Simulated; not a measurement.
**C2H6OSi: rigid torsion scan in Python**

The task is a rigid torsion scan, for C2H6OSi. SMILES: OC=C[SiH3].

Program: an electronic-structure code, driven from Python. Level of theory: B3LYP/cc-pVDZ. These are calculated values, not measurements.

## 1. The system

Bond lengths: O1–C2 1.308 Å, C2–C3 1.332 Å, C3–Si4 1.885 Å, O1–H5 0.997 Å, C2–H6 1.094 Å, C3–H7 1.048 Å, Si4–H8 1.501 Å, Si4–H9 1.507 Å, Si4–H10 1.418 Å. Angles: O1–C2–C3 122.4°, O1–C2–H6 110.4°, C3–C2–H6 127.2°, C2–O1–H5 112.7°, C2–C3–Si4 122.9°, C2–C3–H7 123.7°, Si4–C3–H7 113.0°, C3–Si4–H8 105.5°, C3–Si4–H9 110.6°, C3–Si4–H10 111.8°, H8–Si4–H9 107.2°, H8–Si4–H10 108.0°, H9–Si4–H10 113.3°.

The script holds or builds the structure itself.

## 2. Script

Input file c2h6osi.py:

```python
import dft
from ase import Atoms

config = {
    "basis": "cc-pVDZ",
    "xc": "B3LYP",
    "force_tol": 0.02,
}


def main() -> None:
    atoms = Atoms(["O", "C", "C", "Si", "H", "H", "H", "H", "H", "H"], positions=[
        [-0.9325, 2.1084, -0.8222],
        [-0.359, 1.2224, -0.0502],
        [-0.218, -0.0521, -0.4094],
        [0.7233, -1.3106, 0.6308],
        [-1.2654, 1.7168, -1.6762],
        [-0.0224, 1.6893, 0.8801],
        [-0.5181, -0.4309, -1.3397],
        [-0.2579, -2.4111, 0.913],
        [1.118, -0.7137, 1.9566],
        [1.8151, -1.8696, -0.0799],
    ])

    first = (
        dft.Crystal.molecule_from_ase(atoms).calculation()
        .basis(gaussian=config["basis"])
        .functional(config["xc"])
        .scf(lower_state_search="off")
        .relax(force_tolerance=config["force_tol"], max_steps=80)
    )
    atoms.positions = first.run(threads=1, pin="off").report["positions_ang"]

    start = atoms.get_dihedral(1, 2, 3, 7)
    energies = {}
    for turn in range(0, 121, 15):
        turned = atoms.copy()
        turned.set_dihedral(1, 2, 3, 7, start + turn, indices=[3, 7, 8, 9])
        base = (
            dft.Crystal.molecule_from_ase(turned).calculation()
            .basis(gaussian=config["basis"])
            .functional(config["xc"])
            .scf(lower_state_search="off")
        )
        energies[round((start + turn) % 360)] = base.run(threads=1, pin="off").report["free_energy_ev"]
    floor = min(energies.values())
    print("dihedral C1-C2-Si3-H7 (deg)   E - E(min) (kcal/mol)")
    for angle, e in sorted(energies.items()):
        print(f"{angle:8d} {23.060548 * (e - floor):14.3f}  " + "#" * int(30 * (e - floor) / max(max(energies.values()) - floor, 1e-9)))


if __name__ == "__main__":
    main()
```

## 3. The run

Launch:

```sh
$ python c2h6osi.py
```

The log of the run:

```text
dihedral C1-C2-Si3-H7 (deg)   E - E(min) (kcal/mol)
     120          0.000
     135          0.256  ####
     150          0.873  ##############
     165          1.507  #########################
     180          1.808  ##############################
     195          1.621  ##########################
     210          1.074  #################
     225          0.494  ########
     240          0.212  ###
```

Wall time 35 s (1 thread of Arm Neoverse V2, shared host); peak memory 0.22 GiB.

## 4. Path of the relaxation of run 0

The steps of the relaxation:

```
step  E - E(step 1) (eV)  largest force component (eV/Å)
   1              0.0000                          2.5157
   2             -0.2727                          0.8984
   3             -0.3055                          0.4020
   4             -0.3209                          0.2041
   5             -0.3241                          0.0571
   6             -0.3244                          0.0215
   7             -0.3245                          0.0128
```

Step 1 is the start.

Before: Bond lengths: O1–C2 1.308 Å, C2–C3 1.332 Å, C3–Si4 1.885 Å, O1–H5 0.997 Å, C2–H6 1.094 Å, C3–H7 1.048 Å, Si4–H8 1.501 Å, Si4–H9 1.507 Å, Si4–H10 1.418 Å. Angles: O1–C2–C3 122.4°, O1–C2–H6 110.4°, C3–C2–H6 127.2°, C2–O1–H5 112.7°, C2–C3–Si4 122.9°, C2–C3–H7 123.7°, Si4–C3–H7 113.0°, C3–Si4–H8 105.5°, C3–Si4–H9 110.6°, C3–Si4–H10 111.8°, H8–Si4–H9 107.2°, H8–Si4–H10 108.0°, H9–Si4–H10 113.3°.

After: Bond lengths: O1–C2 1.356 Å, C2–C3 1.346 Å, C3–Si4 1.867 Å, O1–H5 0.971 Å, C2–H6 1.095 Å, C3–H7 1.100 Å, Si4–H8 1.499 Å, Si4–H9 1.498 Å, Si4–H10 1.499 Å. Angles: O1–C2–C3 127.5°, O1–C2–H6 109.8°, C3–C2–H6 122.7°, C2–O1–H5 108.6°, C2–C3–Si4 122.7°, C2–C3–H7 118.1°, Si4–C3–H7 119.3°, C3–Si4–H8 111.5°, C3–Si4–H9 108.8°, C3–Si4–H10 111.6°, H8–Si4–H9 108.9°, H8–Si4–H10 107.2°, H9–Si4–H10 108.9°.

Run 0 is this relaxation; the runs after it count from 1.

## 5. Run by run

One row for each of the 9 runs:

```csv
run,turn (°),energy from run 1 (eV),SCF cycles,CPU time (s)
1,0,0.0000,16,1.5
2,15,0.0111,16,1.6
3,30,0.0379,17,1.4
4,45,0.0654,17,1.4
5,60,0.0784,17,1.5
6,75,0.0703,17,1.4
7,90,0.0466,17,1.5
8,105,0.0214,16,1.4
9,120,0.0092,16,1.4
```

## 6. Results

| quantity | value |
| --- | --- |
| runs compared | 9 |
| range of energy | 0.078 eV |
| lowest point, turn (°) | 0 |

The lowest point lies at a turn of 0°, the highest 0.078 eV (7.6 kJ/mol) above it at 60°. The grid can miss the true lowest and highest points, and the rest of the molecule is held rigid. Run 0: After 6 moves the largest shift is 0.108 Å, of atom 8 (H). What to keep in mind:
- The scan is rigid and the energies are electronic, in a modest basis. With rigid groups the curve can differ much from the relaxed path, the start wasn't checked as a minimum of this torsion, and equivalent turns needn't return to the same energy.
- b3lyp holds the VWN-RPA fit, as in Gaussian; the form of ORCA and Turbomole is b3lyp5.
